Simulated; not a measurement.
# ZrMnF6: a trial structure relaxed, part 3 of 4

Where does ZrMnF6 go from the start given, KAsF6 type (R-3m, No. 166)?

DFT PBE, scalar-relativistic, plane waves, PAW. Earlier steps stand in the parts before.

## Step 4: A loose first relaxation

Input file input.yaml:

```yaml
crystal:
  lattice:
    - [3.2592327387, 1.881718899, 2.4962042088]
    - [-3.2592327387, 1.881718899, 2.4962042088]
    - [0.0, -3.7634377981, 2.4962042088]
  atoms:
    - { symbol: Zr, position: [0.5, 0.5, 0.5], spin: 0.18 }
    - { symbol: Mn, position: [0.0, 0.0, 0.0], spin: 4.34 }
    - { symbol: F, position: [0.3163193321, 0.3163193321, 0.9122516612] }
    - { symbol: F, position: [0.9122516612, 0.3163193321, 0.3163193321] }
    - { symbol: F, position: [0.3163193321, 0.9122516612, 0.3163193321] }
    - { symbol: F, position: [0.0877483388, 0.6836806679, 0.6836806679] }
    - { symbol: F, position: [0.6836806679, 0.6836806679, 0.0877483388] }
    - { symbol: F, position: [0.6836806679, 0.0877483388, 0.6836806679] }
basis:
  ecutwfc: 420
kpoints:
  mp_grid: { grid: [6, 6, 6] }
hamiltonian:
  xc: pbe
scf:
  occupations: { method: gaussian, width: 0.1 }
  lower_state_search: "off"
output:
  forces: true
  stress: true
  eigenvalues: true
  populations: true
magnetization:
  spin_polarized: true
relax:
  adjacent_minimum: "off"
  f_tol: 0.04
  max_steps: 70
  cell: { stress_tol: 0.4 }
```

Launch:

```
> dft run input.yaml --threads 1 --pin off --max-ram 2560MiB --backend cpu --events-out ev --progress --plain --runs-dir out
```

The log of the run:

```text
Warning: RAYON_NUM_THREADS=1 ignored (pool sized by the plan → 1); use --threads N
Engine: dft, x86_64-unknown-linux-gnu
Pseudopotentials: kind: paw
Pseudopotential: Zr, paw, valence charge 12, recommended cutoff 420 eV (normal), Zr.paw
Pseudopotential: Mn, paw, valence charge 15, recommended cutoff 420 eV (normal), Mn.paw
Pseudopotential: F, paw, valence charge 7, recommended cutoff 420 eV (normal), F.paw
Functional definition: PBE
  parameter kappa = 0.804
  parameter beta = 0.06672455060314922
  exchange = pbe_x(kappa = kappa, mu = beta*pi^2/3)
  correlation = pbe_c(beta = beta)
Crystal: 8 atoms, lattice volume = 91.855 Å³
Basis set: ecut = 420 eV, 1815 PW (Γ), exchange–correlation on 64×64×64 points (8 copies of the dense FFT grid, shifted against one another)
Bands: 45, of which v1, the nominal top of the filled ones, is band 35 counted from 1 (34 counted from 0)
Symmetry: 12 space group operations
Space group: R-3m (ITA 166), of the structure as read, at distance tolerance 4.5e-5 Å
Magnetic group: BNS 166.97 (UNI 1327), of the structure as read, at distance tolerance 4.5e-5 Å
k-points: 32 of 216
Non-local potential: Zr, projectors of the file, l = 0: 3, l = 1: 2, l = 2: 2, l = 3: 2
Non-local potential: Mn, projectors of the file, l = 0: 3, l = 1: 2, l = 2: 3, l = 3: 1
Non-local potential: F, projectors of the file, l = 0: 2, l = 1: 2, l = 2: 1
PAW form: soft (Blöchl's): semilocal exchange-correlation on the pseudo side does not see the compensation charge
PAW one-centre angular grid: Zr, 590 points (default); XC on 64 Gauss nodes
PAW one-centre angular grid: Mn, 590 points (default); XC on 64 Gauss nodes
PAW one-centre angular grid: F, 110 points (default); XC on 64 Gauss nodes
Initial density: superposition of atomic densities (chi_scale 0.1, normalization cell, long waves kept (reshape's long-wave potential 0.01 eV rms))
Starting moments: Σ|m| = 4.52 μB on 2 of 8 sites
Initial wavefunctions: pseudopotential atomic-orbital guess
Functional: x = pbe(κ = 0.804, μ = 0.2195149727645171), c = pbe(β = 0.06672455060314922)
SCF iter   1: F=—  HF=-12966.057879 eV  |F-HF|=—  |Δ(HF+E_count)|=         —  Δρ=4.34e-1 (↑1.56e-1 ↓4.34e-1)  dr2=3.29e2  dr2_m=2.03e1  M=0.806 μB ∫|m|=0.862 μB  β_m=0.30  ethr=3.10e-3  ⟨swp⟩=5.8  Hψ=10468  notcnv=0
preconditioner: auto → Kerker (q_TF=auto, 2.601 Å⁻¹)  [metal: Δε(μ)=0.007 eV  Ē_g=14.041 eV  σ=0.100 eV  W_gap=0.04  n_scr=26 (ndim 8)  ℏωp=29.8 eV  f_vac=0.000  D(μ)=6.94/eV (n_scr^D=80)]
spin=Collinear: Kerker preconditioning applied to the charge; magnetization (m = ρ↑ − ρ↓) channel mixes plain (no charge-response kernel on spin).
SCF iter   2: F=—  HF=-12941.846209 eV  |F-HF|=—  |Δ(HF+E_count)|=    2.42e1  Δρ=2.16e-1 (↑2.16e-1 ↓1.16e-1)  dr2=1.10e2  dr2_m=2.65e0  M=2.127 μB ∫|m|=2.234 μB  β_m=0.30  ethr=3.10e-3  ⟨swp⟩=4.1  Hψ=9158  notcnv=0  defer=160
SCF iter   3: F=—  HF=-12937.113089 eV  |F-HF|=—  |Δ(HF+E_count)|=    4.73e0  Δρ=9.64e-2 (↑9.64e-2 ↓7.24e-2)  dr2=5.29e0  dr2_m=5.11e0  M=4.998 μB ∫|m|=4.998 μB  β_m=0.30  ethr=3.10e-3  ⟨swp⟩=3.6  Hψ=6904  notcnv=0  defer=166
SCF iter   4: F=—  HF=-12937.198971 eV  |F-HF|=—  |Δ(HF+E_count)|=   8.59e-2  Δρ=7.15e-2 (↑7.15e-2 ↓5.20e-2)  dr2=3.42e0  dr2_m=2.74e0  M=5.000 μB ∫|m|=5.000 μB  β_m=0.30  ethr=3.10e-3  ⟨swp⟩=2.0  Hψ=3823  notcnv=0  defer=167
SCF iter   5: F=—  HF=-12936.950327 eV  |F-HF|=—  |Δ(HF+E_count)|=   2.49e-1  Δρ=4.04e-2 (↑4.04e-2 ↓3.96e-2)  dr2=4.23e-1  dr2_m=1.22e0  M=4.997 μB ∫|m|=5.000 μB  β_m=1.00  ethr=3.10e-3  ⟨swp⟩=2.5  Hψ=5051  notcnv=0  defer=171
SCF iter   6: F=—  HF=-12936.944001 eV  |F-HF|=—  |Δ(HF+E_count)|=   6.33e-3  Δρ=1.57e-2 (↑1.57e-2 ↓6.50e-3)  dr2=3.43e-1  dr2_m=3.96e-2  M=4.990 μB ∫|m|=5.005 μB  β_m=0.30  ethr=6.12e-4  ⟨swp⟩=2.1  Hψ=5688  notcnv=0  defer=191
SCF iter   7: F=—  HF=-12937.080427 eV  |F-HF|=—  |Δ(HF+E_count)|=   1.36e-1  Δρ=5.28e-3 (↑4.38e-3 ↓5.28e-3)  dr2=5.03e-2  dr2_m=3.79e-3  M=5.000 μB ∫|m|=5.014 μB  β_m=1.00  ethr=4.97e-4  ⟨swp⟩=2.4  Hψ=3408  notcnv=0  defer=166
SCF iter   8: F=—  HF=-12937.151384 eV  |F-HF|=—  |Δ(HF+E_count)|=   7.10e-2  Δρ=2.61e-3 (↑2.61e-3 ↓1.71e-3)  dr2=4.25e-3  dr2_m=3.21e-3  M=5.000 μB ∫|m|=5.015 μB  β_m=0.30  ethr=7.29e-5  ⟨swp⟩=2.0  Hψ=4886  notcnv=0  defer=166
SCF iter   9: F=—  HF=-12937.198235 eV  |F-HF|=—  |Δ(HF+E_count)|=   4.69e-2  Δρ=4.94e-3 (↑4.94e-3 ↓9.62e-4)  dr2=1.96e-2  dr2_m=6.64e-3  M=5.000 μB ∫|m|=5.015 μB  β_m=0.30  ethr=6.16e-6  ⟨swp⟩=2.0  Hψ=5560  notcnv=0  defer=165
SCF iter  10: F=—  HF=-12937.218313 eV  |F-HF|=—  |Δ(HF+E_count)|=   2.01e-2  Δρ=1.25e-3 (↑8.92e-4 ↓1.25e-3)  dr2=3.81e-4  dr2_m=8.87e-4  M=5.000 μB ∫|m|=5.016 μB  β_m=0.30  ethr=6.16e-6  ⟨swp⟩=2.0  Hψ=5173  notcnv=0  defer=165
SCF iter  11: F=—  HF=-12937.228857 eV  |F-HF|=—  |Δ(HF+E_count)|=   1.05e-2  Δρ=1.67e-3 (↑1.67e-3 ↓9.65e-4)  dr2=6.96e-4  dr2_m=1.43e-3  M=5.000 μB ∫|m|=5.016 μB  β_m=0.30  ethr=5.52e-7  ⟨swp⟩=2.0  Hψ=4140  notcnv=0  defer=165
SCF iter  12: F=—  HF=-12937.234207 eV  |F-HF|=—  |Δ(HF+E_count)|=   5.35e-3  Δρ=9.62e-4 (↑3.85e-4 ↓9.62e-4)  dr2=6.24e-4  dr2_m=3.19e-4  M=5.000 μB ∫|m|=5.016 μB  β_m=0.30  ethr=5.52e-7  ⟨swp⟩=2.0  Hψ=4843  notcnv=0  defer=165
SCF iter  13: F=—  HF=-12937.236798 eV  |F-HF|=—  |Δ(HF+E_count)|=   2.59e-3  Δρ=7.78e-4 (↑6.81e-4 ↓7.78e-4)  dr2=1.19e-5  dr2_m=4.46e-4  M=5.000 μB ∫|m|=5.016 μB  β_m=0.30  ethr=5.52e-7  ⟨swp⟩=2.0  Hψ=3936  notcnv=0  defer=165
SCF iter  14: F=—  HF=-12937.238187 eV  |F-HF|=—  |Δ(HF+E_count)|=   1.39e-3  Δρ=7.95e-4 (↑7.95e-4 ↓5.87e-4)  dr2=6.71e-5  dr2_m=4.00e-4  M=5.000 μB ∫|m|=5.016 μB  β_m=0.30  ethr=1.72e-8  ⟨swp⟩=2.0  Hψ=4870  notcnv=0  defer=165
SCF iter  15: F=—  HF=-12937.238902 eV  |F-HF|=—  |Δ(HF+E_count)|=   7.15e-4  Δρ=7.31e-4 (↑7.31e-4 ↓4.35e-4)  dr2=1.22e-4  dr2_m=2.84e-4  M=5.000 μB ∫|m|=5.016 μB  β_m=0.30  ethr=1.72e-8  ⟨swp⟩=2.0  Hψ=4746  notcnv=0  defer=165
Mixer restart at iter 15: flushing history
spin-set hold released at iteration 15 (site moments contracting): the magnetisation degrees of freedom join the quasi-Newton model from the next iteration; the mixer history was flushed
SCF iter  16: F=—  HF=-12937.239247 eV  |F-HF|=—  |Δ(HF+E_count)|=   3.45e-4  Δρ=4.57e-4 (↑4.57e-4 ↓3.42e-4)  dr2=2.89e-5  dr2_m=1.34e-4  M=5.000 μB ∫|m|=5.016 μB  β_m=0.63  ethr=1.72e-8  ⟨swp⟩=2.0  Hψ=4797  notcnv=0  defer=165
SCF iter  17: F=—  HF=-12937.239614 eV  |F-HF|=—  |Δ(HF+E_count)|=   3.67e-4  Δρ=3.73e-4 (↑3.73e-4 ↓4.19e-5)  dr2=1.36e-4  dr2_m=3.49e-5  M=5.000 μB ∫|m|=5.016 μB  β_m=0.50  ethr=1.72e-8  ⟨swp⟩=2.0  Hψ=4837  notcnv=0  defer=165
SCF iter  18: F=—  HF=-12937.239602 eV  |F-HF|=—  |Δ(HF+E_count)|=   1.22e-5  Δρ=3.55e-5 (↑2.93e-5 ↓3.55e-5)  dr2=1.05e-6  dr2_m=6.62e-7  M=5.000 μB ∫|m|=5.016 μB  β_m=0.75  ethr=1.72e-8  ⟨swp⟩=2.0  Hψ=4716  notcnv=0  defer=165
SCF iter  19: F=—  HF=-12937.239608 eV  |F-HF|=—  |Δ(HF+E_count)|=   6.42e-6  Δρ=1.18e-5 (↑8.90e-6 ↓1.18e-5)  dr2=1.87e-7  dr2_m=6.03e-8  M=5.000 μB ∫|m|=5.016 μB  β_m=0.87  ethr=1.52e-9  ⟨swp⟩=2.7  Hψ=4964  notcnv=0  defer=165
SCF iter  20: F=—  HF=-12937.239608 eV  |F-HF|=—  |Δ(HF+E_count)|=   6.75e-8  Δρ=1.04e-5 (↑1.04e-5 ↓2.04e-6)  dr2=1.29e-7  dr2_m=1.94e-8  M=5.000 μB ∫|m|=5.016 μB  β_m=0.94  ethr=1.45e-10  ⟨swp⟩=9.8  Hψ=11078  notcnv=0
iter 21 did not close the SCF: its close was put off until two iterations running show no level that it waits for move by more than its bar (scf_convergence_deferred on its scf_iter line)
SCF iter  21: F=-12937.239608 eV  HF=-12937.239608 eV  |F-HF|=2.10e-8  |Δ(HF+E_count)|=   7.27e-9  Δρ=3.84e-6 (↑3.84e-6 ↓1.18e-6)  dr2=3.04e-8  dr2_m=2.26e-9  M=5.000 μB ∫|m|=5.016 μB  β_m=0.97  ethr=1.45e-10  ⟨swp⟩=3.8  Hψ=8341  notcnv=0
SCF iter  22: F=-12937.239608 eV  HF=-12937.239608 eV  |F-HF|=6.68e-9  |Δ(HF+E_count)|=  6.15e-10  Δρ=2.15e-6 (↑2.15e-6 ↓1.34e-6)  dr2=7.85e-9  dr2_m=4.20e-10  M=5.000 μB ∫|m|=5.016 μB  ethr=4.40e-11  ⟨swp⟩=1.4  Hψ=7236  notcnv=0
SCF 1 converged in 22 iterations: F = -12937.239608 eV  dr2 = 7.85e-9
relax step   1: F+E_penalty+E_count = -12937.23960837 eV  Δ(F+E_penalty+E_count) = +0.000e0 eV  max|allowed force component| = 1.149e-2 eV/Å  Δτ_max = 0.0000 Å  P = -0.025 GPa  Ω = 91.855 Å³  (22 SCF iters, dr2 threshold 1.00e-7 eV, accepted)
Initial density: handed on by an earlier stage of this run
Starting moments: Σ|m| = 4.52 μB on 2 of 8 sites; this step starts from the density that it was given
Initial wavefunctions: pseudopotential atomic-orbital guess (no wavefunctions were taken with the density)
iter 1 solved again at ethr=1.47e-7 eV; its pass at ethr=3.10e-3 eV (dr2=1.02e-4 eV) is discarded
SCF iter   1: F=—  HF=-12937.239609 eV  |F-HF|=—  |Δ(HF+E_count)|=         —  Δρ=2.21e-6 (↑2.21e-6 ↓1.62e-6)  dr2=9.12e-9  dr2_m=4.55e-10  M=5.000 μB ∫|m|=5.016 μB  β_m=0.30  ethr=1.47e-7  ⟨swp⟩=3.1  Hψ=17065  notcnv=0
eigensolver tolerance schedule: the retry pair's looser diagonalisation over-reported the residual by 11136.35 of it (diagonalisation noise at 1.12 of the residual, at the tolerance the schedule requests for it); recorded, not acted on — ethr = c·dr2/N_el stays at c = 1.0e-1
preconditioner: auto → Resta (q_TF=auto, 2.601 Å⁻¹)  ε∞=5.0  [insulator: Δε(μ)=0.149 eV  Ē_g=14.952 eV  σ=0.100 eV  W_gap=0.71  n_scr=26 (ndim 8)  ℏωp=29.8 eV  f_vac=0.047  D(μ)=0.20/eV (n_scr^D=0)  ε∞_Penn≈5.0]
spin=Collinear: Resta preconditioning applied to the charge; magnetization (m = ρ↑ − ρ↓) channel mixes plain (no charge-response kernel on spin).
SCF iter   2: F=—  HF=-12937.239608 eV  |F-HF|=—  |Δ(HF+E_count)|=   9.80e-7  Δρ=9.18e-7 (↑9.18e-7 ↓4.17e-7)  dr2=1.51e-9  dr2_m=1.34e-10  M=5.000 μB ∫|m|=5.016 μB  β_m=0.30  ethr=7.42e-12  ⟨swp⟩=4.3  Hψ=14089  notcnv=0
SCF iter   3: F=-12937.239608 eV  HF=-12937.239608 eV  |F-HF|=9.46e-11  |Δ(HF+E_count)|=  5.46e-12  Δρ=3.50e-7 (↑3.50e-7 ↓3.09e-7)  dr2=6.26e-10  dr2_m=7.34e-12  M=5.000 μB ∫|m|=5.016 μB  ethr=2.18e-12  ⟨swp⟩=1.8  Hψ=6311  notcnv=0
SCF 2 converged in 3 iterations: F = -12937.239608 eV  dr2 = 6.26e-10
relax step   2: F+E_penalty+E_count = -12937.23960838 eV  Δ(F+E_penalty+E_count) = -5.484e-9 eV  max|allowed force component| = 1.150e-2 eV/Å  Δτ_max = 0.0000 Å  P = -0.025 GPa  Ω = 91.855 Å³  stress off target by 1.62e-1 GPa  SCF on the basis re-selected at this cell (its energy is not comparable with the rows above)  (3 SCF iters)
basis re-selected at this cell: Δ(F+E_penalty+E_count) = -5.484e-9 eV, ΔP = -0.000 GPa vs the last step (what re-selecting the basis moved, of the pressure what is left beyond the Pulay correction that the steps carried, after the strain that the cell walked since its last selection, with what the two solves' SCF thresholds leave and, on support functions, any second-order correction that the steps lacked; it is no measure of the basis error at this ecutwfc). This SCF's stress stands 1.62e-1 GPa from its target on what of the cell is left free (relax.cell.stress_tol is 4.00e-1 GPa) and its largest allowed force component is 1.15e-2 eV/Å (relax.f_tol is 4.00e-2 eV/Å): within both
SCF converged after 3 iterations
Magnetization: 5.0000 μB (37.0000 up, 32.0000 down)
Absolute magnetization: 5.0160 μB (∫|ρ↑−ρ↓|, with the PAW one-centre terms)
Spin contamination: 0.0101 ħ² per cell (⟨S²⟩ above its minimum at these occupations)
Per-site moments (μB) at R_I (Å): [(0.16413963996776626, 0.9262901328640207), (3.937936002275789, 0.8415916888002005), (0.029101536771761062, 0.8415916888002005), (0.029101536771760826, 0.8415916888002006), (0.029101536771760764, 0.8415916888002006), (0.029101536771760892, 0.8415916888002006), (0.029101536771760892, 0.8415916888002006), (0.029101536771760743, 0.8415916888002006)]
Free energy (F): -12937.239608 eV
Harris-Foulkes:  -12937.239608 eV  (|F-HF|=9.46e-11)
Internal energy: -12937.238593 eV  (E = F + TS)
E sigma→0 (E₀):  -12937.239100 eV
Entropy (-TS):   -0.001016 eV (-0.127 meV/atom)
Fermi energy:    8.988834 eV
--- Per-component energies (eV) ---
  E_band       = -597.115583
  E_kinetic    = 1863.249487
  E_local      = -6139.597111  (includes V_loc(G=0)·N_el)
  E_nonlocal   = 771.537280
  E_hartree    = 2317.223727
  E_xc         = -749.187138
  E_vxc        = -943.413659  (∫ρ·V_xc dr)
  E_paw        = -5462.606745  (= ΣΔE_a)
  E_vpaw       = -783.351925  (= ΣTr[D̂ρ^β])
  E_aug_tail   = 0.012461  (compensation charges beyond the density's cutoff)
  E_ewald      = -5537.870554
  E_smearing   = -0.001016  (= −TS)
  E_closure    = -0.000000  (closes the sum)
  Σ components = -12937.239608   (vs F -12937.239608, Δ=0.00e0)
--- Forces (eV/Å), atoms counted from 1 ---
  atom   1  Zr    -0.00000000     0.00000000     0.00000000
  atom   2  Mn     0.00000000     0.00000000    -0.00000000
  atom   3  F     -0.00000000    -0.01149608     0.00264858
  atom   4  F      0.00995590     0.00574804     0.00264858
  atom   5  F     -0.00995590     0.00574804     0.00264858
  atom   6  F     -0.00995590    -0.00574804    -0.00264858
  atom   7  F      0.00000000     0.01149608    -0.00264858
  atom   8  F      0.00995590    -0.00574804    -0.00264858
  max |Σ_I F_I| component: 1.73e-18 eV/Å
--- Stress (GPa, compression-positive) ---
        0.044068      -0.000000      -0.000000
       -0.000000       0.044068       0.000000
        0.000000       0.000000      -0.162295
  P = ⅓ Tr σ = -0.0247 GPa (-0.247 kbar)
--- Band table (eV; the first three rows and the last of 64) ---
  k-point 0 ↑: bands = ["-72.2961", "-43.2721", "-41.0598", "-41.0598", "-41.0564", "-21.2948", "-21.1154", "-21.1154", "-15.8431", "-14.6982", "-14.6982", "-14.5642", "-14.5642", "-14.2810", "0.6814", "1.5855", "1.5855", "2.8823", "2.8823", "2.9049", "2.9310", "3.0465", "3.0465", "3.0732", "3.1487", "3.1487", "4.3321", "4.3321", "4.5238", "5.5271", "5.5271", "6.4290", "6.9820", "7.2305", "7.2305", "8.2216", "8.2216", "10.1210", "10.1523", "10.1523", "11.8076", "11.8076", "12.7297", "17.0165", "18.0260"]
  k-point 1 ↑: bands = ["-72.2961", "-43.2720", "-41.0598", "-41.0597", "-41.0564", "-21.2966", "-21.1262", "-21.1150", "-15.7728", "-14.7793", "-14.6914", "-14.5711", "-14.5543", "-14.2665", "0.8257", "1.6572", "1.6597", "2.4525", "2.5658", "2.7322", "2.7427", "2.9638", "3.1182", "3.2434", "3.5401", "3.6916", "4.2527", "4.3022", "4.4183", "5.3358", "5.5323", "6.3507", "7.0411", "7.2367", "7.2416", "8.3249", "8.3811", "9.9050", "10.1277", "10.1653", "11.7085", "11.7681", "13.0092", "17.0669", "17.7557"]
  k-point 2 ↑: bands = ["-72.2961", "-43.2717", "-41.0599", "-41.0597", "-41.0564", "-21.3025", "-21.1454", "-21.1144", "-15.5938", "-14.9629", "-14.6747", "-14.5880", "-14.5540", "-14.2351", "1.2106", "1.7641", "1.8351", "2.0976", "2.2876", "2.4181", "2.5539", "2.9657", "3.0171", "3.5370", "3.6721", "4.0801", "4.1520", "4.3310", "4.4788", "4.9924", "5.5422", "6.1393", "7.1479", "7.2346", "7.2592", "8.5516", "8.7268", "9.3697", "10.0477", "10.1494", "11.5690", "11.6903", "13.8553", "16.3584", "17.9361"]
  k-point 31 ↓: bands = ["-67.4157", "-43.0897", "-36.2963", "-36.2813", "-36.2813", "-21.0399", "-20.9950", "-20.9950", "-15.1735", "-14.8305", "-14.8305", "-14.5855", "-14.3315", "-14.3315", "0.9659", "1.4612", "2.3771", "2.3771", "2.6266", "2.6266", "2.9072", "3.4103", "3.4103", "3.6191", "3.6998", "3.6998", "4.6599", "4.6599", "4.7275", "5.5609", "5.5609", "6.3245", "9.4029", "9.4029", "9.5220", "11.3270", "11.3270", "11.4461", "12.0943", "12.0943", "12.3585", "12.3585", "17.8701", "17.9952", "18.8142"]
--- Relaxed structure (1 steps of the walk, 1 accepted, 1 SCFs on fresh bases) ---
  F+E_penalty+E_count = -12937.23960838 eV   max|allowed force component| = 1.150e-2 eV/Å   (the final SCF, on the basis selected at the relaxed cell)
  cell:  # Å, volume = 91.8547 Å³
    - [3.259232738694152, 1.881718899020043, 2.4962042088125638]
    - [-3.259232738694152, 1.881718899020043, 2.4962042088125638]
    - [0.0, -3.763437798090086, 2.496204208774872]
  atoms:
    - { symbol: Zr, position: [0.5, 0.5, 0.5000000000000001] }
    - { symbol: Mn, position: [0.0, 0.0, 0.0] }
    - { symbol: F, position: [0.3163193320999999, 0.3163193320999999, 0.9122516612000001] }
    - { symbol: F, position: [0.9122516612, 0.31631933209999996, 0.31631933209999996] }
    - { symbol: F, position: [0.31631933209999996, 0.9122516612, 0.31631933209999996] }
    - { symbol: F, position: [0.08774833879999999, 0.6836806679, 0.6836806679] }
    - { symbol: F, position: [0.6836806679, 0.6836806679, 0.08774833879999994] }
    - { symbol: F, position: [0.6836806679, 0.08774833879999999, 0.6836806679] }
--- Löwdin populations: 8 sites ---
  site symbol       q [e]    m [muB]
     0     Zr     10.1385     0.2992
     1     Mn     13.5624     4.4553
     2      F      7.5118     0.0360
     3      F      7.5118     0.0360
     4      F      7.5118     0.0360
     5      F      7.5118     0.0360
     6      F      7.5118     0.0360
     7      F      7.5118     0.0360
  spilling = 0.003305 (of n_electrons = 69.000000)
```

It took 40 s on 1 thread of Intel Xeon Platinum 8259CL at 2.50GHz (Skylake/Cascade Lake), shared host; peak memory 0.57 GiB.

Relaxation path:

| step | energy from step 1 (eV/cell) | largest force component (eV/Å) | pressure (GPa) | volume (Å³) |
| --- | --- | --- | --- | --- |
| 1 | 0.0000 | 0.0115 | -0.02 | 91.85 |
| 2 | 0.0000 | 0.0115 | -0.02 | 91.85 |

Step 1 is the start. Step 2 repeats the geometry before it on a plane-wave basis chosen anew for that cell, so its energy need not be comparable with the rows above.

Lengths and angles in the start's conventional setting:

|  | before | after | change |
| --- | --- | --- | --- |
| a (Å) | 6.518 | 6.518 | 0.0 % |
| b (Å) | 6.518 | 6.518 | 0.0 % |
| c (Å) | 7.489 | 7.489 | 0.0 % |
| volume (Å³/atom) | 11.48 | 11.48 | 0.0 % |
| shortest distance (Å) | 2.040 | 2.040 | 0.0 % |
| space group (0.01 Å) | R-3m | R-3m | same |

The run keeps the 12 symmetry operations of the start, so it could not have lowered the symmetry.

Per atom:

```tsv
atom	moment in the atom's sphere (μB)	Löwdin electrons
Zr1	0.16	10.14
Mn2	3.94	13.56
F3	0.03	7.51
F4	0.03	7.51
F5	0.03	7.51
F6	0.03	7.51
F7	0.03	7.51
F8	0.03	7.51
```

The Löwdin counts miss 0.23 of the 69 electrons, which the atomic orbitals do not span, so they are no charges.

[end of part 3 of 4]
